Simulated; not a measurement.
# NiO2 (CdI2 type): the equilibrium volume, part 2 of 2

Aim: the volume at which the pressure of NiO2 (CdI2 type) vanishes. The cell was built by placing the elements on the sites of a structure type; the runs don't test whether it is the stable form.

DFT PBE, scalar-relativistic, plane waves, PAW.

## Step 3: Full relaxation once more, on the mesh of the new cell

File input.yaml:

```yaml
crystal:
  lattice:
    - [2.8212297808, 0.0, 0.0]
    - [-1.4106148904, 2.44325666, 0.0]
    - [0.0, 0.0, 5.3545096257]
  atoms:
    - { symbol: Ni, position: [0.0, 0.0, 0.0], spin: 0.05 }
    - { symbol: O, position: [0.3333333333, 0.6666666667, 0.1759224506] }
    - { symbol: O, position: [0.6666666667, 0.3333333333, 0.8240775494] }
basis:
  ecutwfc: 420
  ecutrho_ratio: 4
kpoints:
  mp_grid: { grid: [14, 14, 6] }
hamiltonian:
  xc: pbe
scf:
  occupations: { method: gaussian, width: 0.05 }
output:
  forces: true
  stress: true
  eigenvalues: true
  populations: true
magnetization:
  spin_polarized: true
relax:
  f_tol: 0.01
  max_steps: 30
  cell: { stress_tol: 0.04 }
```

Launch:

```
> dft run input.yaml --threads 2 --pin off --max-ram 2662MiB --backend cpu --events-out ev --progress --plain --runs-dir out
```

The log of the run:

```text
Warning: RAYON_NUM_THREADS=2 ignored (pool sized by the plan → 2); use --threads N
Engine: dft, aarch64-unknown-linux-gnu
Pseudopotentials: kind: paw
Pseudopotential: Ni, paw, valence charge 18, recommended cutoff 420 eV (normal), Ni.paw
Pseudopotential: O, paw, valence charge 6, recommended cutoff 420 eV (normal), O.paw
Functional definition: PBE
  parameter kappa = 0.804
  parameter beta = 0.06672455060314922
  exchange = pbe_x(kappa = kappa, mu = beta*pi^2/3)
  correlation = pbe_c(beta = beta)
Crystal: 3 atoms, lattice volume = 36.909 Å³
Basis set: ecut = 420 eV, 725 PW (Γ), exchange–correlation on 40×40×72 points (8 copies of the dense FFT grid, shifted against one another)
Bands: 20, of which v1, the nominal top of the filled ones, is band 15 counted from 1 (14 counted from 0)
Symmetry: 12 space group operations
Space group: P-3m1 (ITA 164), of the structure as read, at distance tolerance 3.3e-5 Å
Magnetic group: BNS 164.85 (UNI 1315), of the structure as read, at distance tolerance 3.3e-5 Å
k-points: 128 of 1176
Non-local potential: Ni, projectors of the file, l = 0: 3, l = 1: 2, l = 2: 3, l = 3: 1
Non-local potential: O, projectors of the file, l = 0: 2, l = 1: 2, l = 2: 1
PAW form: soft (Blöchl's): semilocal exchange-correlation on the pseudo side does not see the compensation charge
PAW one-centre angular grid: Ni, 590 points (default); XC on 64 Gauss nodes
PAW one-centre angular grid: O, 110 points (default); XC on 64 Gauss nodes
Initial density: superposition of atomic densities (chi_scale 0.1, normalization cell, long waves kept (reshape's long-wave potential 0.32 eV rms))
Starting moments: Σ|m| = 0.05 μB on 1 of 3 sites
Initial wavefunctions: pseudopotential atomic-orbital guess
Functional: x = pbe(κ = 0.804, μ = 0.2195149727645171), c = pbe(β = 0.06672455060314922)
SCF iter   1: F=—  HF=-6970.894508 eV  |F-HF|=—  |Δ(HF+E_count)|=         —  Δρ=8.87e-2 (↑8.48e-2 ↓8.87e-2)  dr2=8.91e0  dr2_m=2.13e-3  M=0.000 μB ∫|m|=0.032 μB  β_m=0.30  ethr=3.10e-3  ⟨swp⟩=6.0  Hψ=23389  notcnv=0
Mixer restart at iter 1: flushing history
preconditioner: auto → none  [insulator: Δε(μ)=1.085 eV  Ē_g=13.905 eV  σ=0.050 eV  W_gap=1.00  n_scr=10 (ndim 8)  ℏωp=28.7 eV  f_vac=0.259  D(μ)=0.00/eV (n_scr^D=0)  ε∞_Penn≈5.3]
SCF iter   2: F=—  HF=-6972.792106 eV  |F-HF|=—  |Δ(HF+E_count)|=    1.90e0  Δρ=7.52e-2 (↑7.52e-2 ↓7.23e-2)  dr2=4.10e0  dr2_m=1.60e-3  M=0.000 μB ∫|m|=0.024 μB  β_m=0.25  ethr=3.10e-3  ⟨swp⟩=3.4  Hψ=13514  notcnv=0  defer=256
SCF iter   3: F=—  HF=-6971.467206 eV  |F-HF|=—  |Δ(HF+E_count)|=    1.32e0  Δρ=2.75e-2 (↑2.70e-2 ↓2.75e-2)  dr2=2.50e-1  dr2_m=1.13e-3  M=0.000 μB ∫|m|=0.025 μB  β_m=0.48  ethr=3.10e-3  ⟨swp⟩=3.0  Hψ=10835  notcnv=0  defer=256
SCF iter   4: F=—  HF=-6971.739167 eV  |F-HF|=—  |Δ(HF+E_count)|=         —  Δρ=6.03e-3 (↑4.33e-3 ↓6.03e-3)  dr2=3.24e-2  dr2_m=3.10e-4  M=0.000 μB ∫|m|=0.008 μB  β_m=0.48  ethr=8.33e-4  ⟨swp⟩=2.6  Hψ=9858  notcnv=0  defer=256
Mixer restart at iter 4: flushing history
SCF iter   5: F=—  HF=-6971.783048 eV  |F-HF|=—  |Δ(HF+E_count)|=   4.39e-2  Δρ=1.04e-2 (↑1.04e-2 ↓9.17e-3)  dr2=9.40e-2  dr2_m=1.33e-4  M=0.000 μB ∫|m|=0.005 μB  β_m=0.30  ethr=1.08e-4  ⟨swp⟩=3.0  Hψ=10568  notcnv=0  defer=256  recentre
SCF iter   6: F=—  HF=-6971.755161 eV  |F-HF|=—  |Δ(HF+E_count)|=   2.79e-2  Δρ=2.24e-3 (↑1.41e-3 ↓2.24e-3)  dr2=3.43e-3  dr2_m=1.51e-4  M=0.000 μB ∫|m|=0.006 μB  β_m=0.47  ethr=1.08e-4  ⟨swp⟩=2.4  Hψ=10048  notcnv=0  defer=256
SCF iter   7: F=—  HF=-6971.765034 eV  |F-HF|=—  |Δ(HF+E_count)|=   9.87e-3  Δρ=5.90e-4 (↑2.19e-4 ↓5.90e-4)  dr2=2.43e-4  dr2_m=1.40e-5  M=0.000 μB ∫|m|=0.002 μB  β_m=0.54  ethr=1.14e-5  ⟨swp⟩=2.2  Hψ=8600  notcnv=0  defer=256
SCF iter   8: F=—  HF=-6971.765458 eV  |F-HF|=—  |Δ(HF+E_count)|=   4.25e-4  Δρ=3.65e-4 (↑1.73e-4 ↓3.65e-4)  dr2=8.46e-5  dr2_m=3.42e-6  M=0.000 μB ∫|m|=0.001 μB  β_m=0.75  ethr=8.08e-7  ⟨swp⟩=2.4  Hψ=7353  notcnv=0  defer=256
SCF iter   9: F=—  HF=-6971.765689 eV  |F-HF|=—  |Δ(HF+E_count)|=   2.30e-4  Δρ=5.66e-5 (↑5.66e-5 ↓1.61e-5)  dr2=1.50e-6  dr2_m=1.54e-7  M=0.000 μB ∫|m|=0.000 μB  β_m=0.85  ethr=2.82e-7  ⟨swp⟩=2.2  Hψ=7233  notcnv=0  defer=256
SCF iter  10: F=—  HF=-6971.765689 eV  |F-HF|=—  |Δ(HF+E_count)|=   3.88e-8  Δρ=1.99e-5 (↑1.99e-5 ↓9.40e-6)  dr2=2.97e-7  dr2_m=1.09e-8  M=0.000 μB ∫|m|=0.000 μB  β_m=0.91  ethr=4.99e-9  ⟨swp⟩=2.1  Hψ=7234  notcnv=0  defer=256
SCF iter  11: F=—  HF=-6971.765689 eV  |F-HF|=—  |Δ(HF+E_count)|=   5.65e-8  Δρ=6.95e-6 (↑6.95e-6 ↓4.84e-6)  dr2=3.14e-8  dr2_m=5.44e-10  M=0.000 μB ∫|m|=0.000 μB  β_m=0.77  ethr=9.89e-10  ⟨swp⟩=2.1  Hψ=6644  notcnv=0  defer=256
SCF iter  12: F=—  HF=-6971.765689 eV  |F-HF|=—  |Δ(HF+E_count)|=   4.53e-9  Δρ=1.03e-6 (↑1.03e-6 ↓4.50e-7)  dr2=5.78e-10  dr2_m=4.47e-11  M=0.000 μB ∫|m|=0.000 μB  β_m=0.85  ethr=1.05e-10  ⟨swp⟩=2.1  Hψ=7496  notcnv=0  defer=256
SCF iter  13: F=-6971.765689 eV  HF=-6971.765689 eV  |F-HF|=8.64e-10  |Δ(HF+E_count)|=  7.80e-10  Δρ=9.23e-7 (↑9.23e-7 ↓8.63e-7)  dr2=9.20e-10  dr2_m=1.11e-12  M=0.000 μB ∫|m|=0.000 μB  ethr=1.93e-12  ⟨swp⟩=7.8  Hψ=20509  notcnv=0
WARN: the starting moments were not kept: the SCF closed with an absolute magnetisation of 1.2e-6 μB, where they sum to 0.05 μB in size (1 site). That is at most 0.1 of that sum. Measured as dr2_m measures the in/out step, that magnetisation stands 1.0e-12 eV from none, at or under the dr2_threshold of 1.0e-7 eV: it is no larger than a step whose dr2_m would equal this threshold. The system may hold no moment; this SCF shows only that its start led to no more than that. To try another start: raise the starting moments (crystal.atoms[].spin, magnetization.per_species, magnetization.initial_magnetization, or on a non-collinear deck that types none of these the spinor_matrix: blocks that start its atoms; where the total moment is fixed, keep their sum and leave initial_magnetization as it is; typed ones take the place of any that the run laid by itself, positive ones on a crystal's lanthanoids without a Hubbard term where scf.initial_density.shell_occupations: [] is typed) or, if the notice of its spin-set hold's release reads "site moments contracting" or "site moments show no strong build", lengthen the hold (scf.mixing.spin_hold: { on: { confirm: 4 } }). Each may lead to a state that holds a moment. A second SCF, from the converged charge density, with the starting moments and any scf.initial_density.shell_occupations laid on it anew, would have followed, and was not run: the deck does not ask for one (magnetization.retry_lost_moments is false, the default). To let it run, set magnetization.retry_lost_moments: true and run the deck again, where that key's refused combinations let it; where memory then withholds it, that run's warning says so.
SCF 1 converged in 13 iterations: F = -6971.765689 eV  dr2 = 9.20e-10
relax step   1: F+E_penalty+E_count = -6971.76568888 eV  Δ(F+E_penalty+E_count) = +0.000e0 eV  max|allowed force component| = 2.993e-4 eV/Å  Δτ_max = 0.0000 Å  P = +0.003 GPa  Ω = 36.909 Å³  (13 SCF iters, dr2 threshold 1.00e-7 eV, accepted)
Initial density: handed on by an earlier stage of this run
Starting moments: Σ|m| = 0.05 μB on 1 of 3 sites; this step starts from the density that it was given
Initial wavefunctions: pseudopotential atomic-orbital guess (no wavefunctions were taken with the density)
iter 1 solved again at ethr=8.57e-8 eV; its pass at ethr=3.10e-3 eV (dr2=2.57e-5 eV) is discarded
SCF iter   1: F=—  HF=-6971.765690 eV  |F-HF|=—  |Δ(HF+E_count)|=         —  Δρ=7.26e-7 (↑6.49e-7 ↓7.26e-7)  dr2=3.89e-10  dr2_m=1.21e-12  M=0.000 μB ∫|m|=0.000 μB  β_m=0.65  ethr=8.57e-8  ⟨swp⟩=4.0  Hψ=39608  notcnv=0
eigensolver tolerance schedule: the retry pair's looser diagonalisation over-reported the residual by 66140.19 of it (diagonalisation noise at an unbounded share of the residual, at the tolerance the schedule requests for it); recorded, not acted on — ethr = c·dr2/N_el stays at c = 1.0e-1
preconditioner: auto → none  [insulator: Δε(μ)=1.137 eV  Ē_g=13.883 eV  σ=0.050 eV  W_gap=1.00  n_scr=10 (ndim 8)  ℏωp=28.7 eV  f_vac=0.300  D(μ)=0.00/eV (n_scr^D=0)  ε∞_Penn≈5.3]
SCF iter   2: F=—  HF=-6971.765689 eV  |F-HF|=—  |Δ(HF+E_count)|=   8.64e-7  Δρ=1.47e-6 (↑1.47e-6 ↓1.41e-6)  dr2=1.90e-9  dr2_m=5.37e-13  M=0.000 μB ∫|m|=0.000 μB  β_m=0.30  ethr=1.30e-12  ⟨swp⟩=4.0  Hψ=14343  notcnv=0
SCF iter   3: F=—  HF=-6971.765689 eV  |F-HF|=—  |Δ(HF+E_count)|=  4.06e-10  Δρ=5.21e-7 (↑5.21e-7 ↓4.52e-7)  dr2=2.16e-10  dr2_m=6.93e-13  M=0.000 μB ∫|m|=0.000 μB  β_m=0.46  ethr=1.30e-12  ⟨swp⟩=2.8  Hψ=9037  notcnv=0
SCF iter   4: F=—  HF=-6971.765689 eV  |F-HF|=—  |Δ(HF+E_count)|=  2.91e-11  Δρ=2.10e-7 (↑2.10e-7 ↓1.55e-7)  dr2=2.73e-11  dr2_m=4.68e-13  M=0.000 μB ∫|m|=0.000 μB  β_m=0.73  ethr=1.00e-12  ⟨swp⟩=2.1  Hψ=7420  notcnv=0
SCF iter   5: F=—  HF=-6971.765689 eV  |F-HF|=—  |Δ(HF+E_count)|=  1.82e-12  Δρ=4.66e-8 (↑2.51e-8 ↓4.66e-8)  dr2=8.12e-13  dr2_m=8.73e-14  M=0.000 μB ∫|m|=0.000 μB  β_m=0.74  ethr=1.00e-12  ⟨swp⟩=1.0  Hψ=5120  notcnv=0
SCF iter   6: F=-6971.765689 eV  HF=-6971.765689 eV  |F-HF|=9.09e-12  |Δ(HF+E_count)|=  2.73e-12  Δρ=9.27e-8 (↑8.54e-8 ↓9.27e-8)  dr2=6.25e-12  dr2_m=6.20e-15  M=0.000 μB ∫|m|=0.000 μB  ethr=1.00e-12  ⟨swp⟩=4.7  Hψ=22886  notcnv=0
the starting moments were not kept: the SCF closed with an absolute magnetisation of 8.8e-8 μB, where they sum to 0.05 μB in size (1 site). That is at most 0.1 of that sum. Measured as dr2_m measures the in/out step, that magnetisation stands 6.6e-15 eV from none, at or under the dr2_threshold of 1.9e-11 eV: it is no larger than a step whose dr2_m would equal this threshold.
SCF 2 converged in 6 iterations: F = -6971.765689 eV  dr2 = 6.25e-12
relax step   2: F+E_penalty+E_count = -6971.76568888 eV  Δ(F+E_penalty+E_count) = -7.631e-10 eV  max|allowed force component| = 2.800e-4 eV/Å  Δτ_max = 0.0000 Å  P = +0.004 GPa  Ω = 36.909 Å³  stress off target by 3.24e-2 GPa  SCF on the basis re-selected at this cell (its energy is not comparable with the rows above)  (6 SCF iters)
basis re-selected at this cell: Δ(F+E_penalty+E_count) = -7.631e-10 eV, ΔP = +0.000 GPa vs the last step (what re-selecting the basis moved, of the pressure what is left beyond the Pulay correction that the steps carried, after the strain that the cell walked since its last selection, with what the two solves' SCF thresholds leave and, on support functions, any second-order correction that the steps lacked; it is no measure of the basis error at this ecutwfc). This SCF's stress stands 3.24e-2 GPa from its target on what of the cell is left free (relax.cell.stress_tol is 4.00e-2 GPa) and its largest allowed force component is 2.80e-4 eV/Å (relax.f_tol is 1.00e-2 eV/Å): within both
SCF converged after 6 iterations
Magnetization: 0.0000 μB (15.0000 up, 15.0000 down)
Absolute magnetization: 0.0000 μB (∫|ρ↑−ρ↓|, with the PAW one-centre terms)
Spin contamination: 0.0000 ħ² per cell (⟨S²⟩ above its minimum at these occupations)
Per-site moments (μB) at R_I (Å): [(3.918418217603784e-8, 0.7761619009078404), (-2.0643432103683384e-8, 0.7761619009078404), (-2.064343208060388e-8, 0.7761619009078405)]
Free energy (F): -6971.765689 eV
Harris-Foulkes:  -6971.765689 eV  (|F-HF|=9.09e-12)
Internal energy: -6971.765689 eV  (E = F + TS)
E sigma→0 (E₀):  -6971.765689 eV
Fermi energy:    5.460344 eV
--- Per-component energies (eV) ---
  E_band       = -570.910938
  E_kinetic    = 622.816982
  E_local      = -7217.839498  (includes V_loc(G=0)·N_el)
  E_nonlocal   = 722.068472
  E_hartree    = 3086.558146
  E_xc         = -230.764434
  E_vxc        = -295.517010  (∫ρ·V_xc dr)
  E_paw        = -1934.157994  (= ΣΔE_a)
  E_vpaw       = -575.560939  (= ΣTr[D̂ρ^β])
  E_aug_tail   = 0.004821  (compensation charges beyond the density's cutoff)
  E_ewald      = -2020.452185
  E_smearing   = -0.000000  (= −TS)
  E_closure    = 0.000000  (closes the sum)
  Σ components = -6971.765689   (vs F -6971.765689, Δ=0.00e0)
--- Forces (eV/Å), atoms counted from 1 ---
  atom   1  Ni     0.00000000     0.00000000     0.00000000
  atom   2  O      0.00000000    -0.00000000    -0.00028000
  atom   3  O      0.00000000     0.00000000     0.00028000
  max |Σ_I F_I| component: 1.39e-17 eV/Å
--- Stress (GPa, compression-positive) ---
       -0.010594      -0.000000      -0.000000
       -0.000000      -0.010594       0.000000
       -0.000000       0.000000       0.032356
  P = ⅓ Tr σ = 0.0037 GPa (0.037 kbar)
--- Band table (eV; the first three rows and the last of 256) ---
  k-point 0 ↑: bands = ["-99.1893", "-59.6254", "-59.6254", "-59.3371", "-14.4662", "-12.1639", "-0.4313", "-0.4166", "-0.4166", "2.9053", "2.9053", "3.8876", "3.9141", "3.9141", "4.6747", "7.2080", "7.2080", "12.1220", "15.8561", "17.4489"]
  k-point 1 ↑: bands = ["-99.1893", "-59.6254", "-59.6254", "-59.3371", "-14.4620", "-12.1721", "-0.4163", "-0.4163", "-0.3810", "2.9052", "2.9052", "3.7531", "3.9132", "3.9132", "4.7193", "7.2094", "7.2094", "12.3676", "15.6117", "17.3920"]
  k-point 2 ↑: bands = ["-99.1893", "-59.6254", "-59.6254", "-59.3371", "-14.4534", "-12.1885", "-0.4160", "-0.4160", "-0.2755", "2.9051", "2.9051", "3.5069", "3.9105", "3.9105", "4.7798", "7.2118", "7.2118", "13.0291", "14.9181", "17.3190"]
  k-point 127 ↓: bands = ["-99.1848", "-59.6606", "-59.6537", "-59.3297", "-12.5349", "-12.4753", "-0.6219", "-0.4666", "0.1745", "1.5898", "1.6425", "2.3038", "3.2234", "4.0924", "4.2680", "6.5096", "6.5174", "18.3824", "19.3005", "19.8421"]
--- Relaxed structure (1 steps of the walk, 1 accepted, 1 SCFs on fresh bases) ---
  F+E_penalty+E_count = -6971.76568888 eV   max|allowed force component| = 2.800e-4 eV/Å   (the final SCF, on the basis selected at the relaxed cell)
  cell:  # Å, volume = 36.9086 Å³
    - [2.821229780750346, 0.0, 0.0]
    - [-1.410614890375173, 2.4432566600430015, 0.0]
    - [0.0, 0.0, 5.3545096257]
  atoms:
    - { symbol: Ni, position: [0.0, 0.0, 0.0] }
    - { symbol: O, position: [0.3333333333333333, 0.6666666666666666, 0.1759224506] }
    - { symbol: O, position: [0.6666666666666666, 0.3333333333333333, 0.8240775494] }
--- Löwdin populations: 3 sites ---
  site symbol       q [e]    m [muB]
     0     Ni     16.7331     0.0000
     1      O      6.5752    -0.0000
     2      O      6.5752    -0.0000
  spilling = 0.003885 (of n_electrons = 30.000000)
```

Run time: 14 s. Hardware: 2 threads of Arm Neoverse V2, shared host; peak memory 0.43 GiB.

The steps of the relaxation:

| step | energy from step 1 (meV/atom) | largest force component (eV/Å) | pressure (GPa) | volume (Å³/atom) |
| --- | --- | --- | --- | --- |
| 1 | 0.0 | 0.000 | 0.00 | 12.303 |
| 2 | 0.0 | 0.000 | 0.00 | 12.303 |

Step 1 is the start. Step 2 repeats the geometry before it on a plane-wave basis chosen anew for the final cell, which leaves the energy as it was. The run keeps the 12 symmetry operations that it found, so it can't reach a distortion that breaks them.

In short: volume 12.303 Å³/atom, pressure 0.00 GPa, mesh gap 1.14 eV, no moment left.

## Step 4: The cell, before and after

How the cell compares, before and after:

| cell as typed | before | after | change |
| --- | --- | --- | --- |
| a (Å) | 2.662 | 2.821 | +6.0 % |
| b (Å) | 2.662 | 2.821 | +6.0 % |
| c (Å) | 4.295 | 5.355 | +24.7 % |
| volume (Å³/atom) | 8.789 | 12.303 | +40.0 % |
| shortest distance (Å) | 1.880 | 1.882 | +0.1 % |
| space group | P-3m1 | P-3m1 | same |

## Step 5: What came out

What follows sums up all 2 parts. Changes of volume or cell count from the first structure of part 1.

```
         quantity                                                                       value
           volume                                                              12.303 Å³/atom
         pressure                                                                    0.00 GPa
conventional cell  a = 2.821 Å, b = 2.821 Å, c = 5.355 Å, α = 90.00°, β = 90.00°, γ = 120.00°
  gap on the mesh                                                                     1.14 eV
```

**Reading.** From the first run shown, the volume went from 8.79 to 12.30 Å³/atom (+40.0 %) in 2 runs, where the pressure is zero within 0.01 GPa. A run loses the moments it was seeded with; other starts can end magnetic. No dispersion term is included, so distances between weakly bound layers or units are the least certain numbers.

These are semilocal Kohn-Sham gaps, which aren't the measured quantity. Such gaps usually fall short of the measured ones.
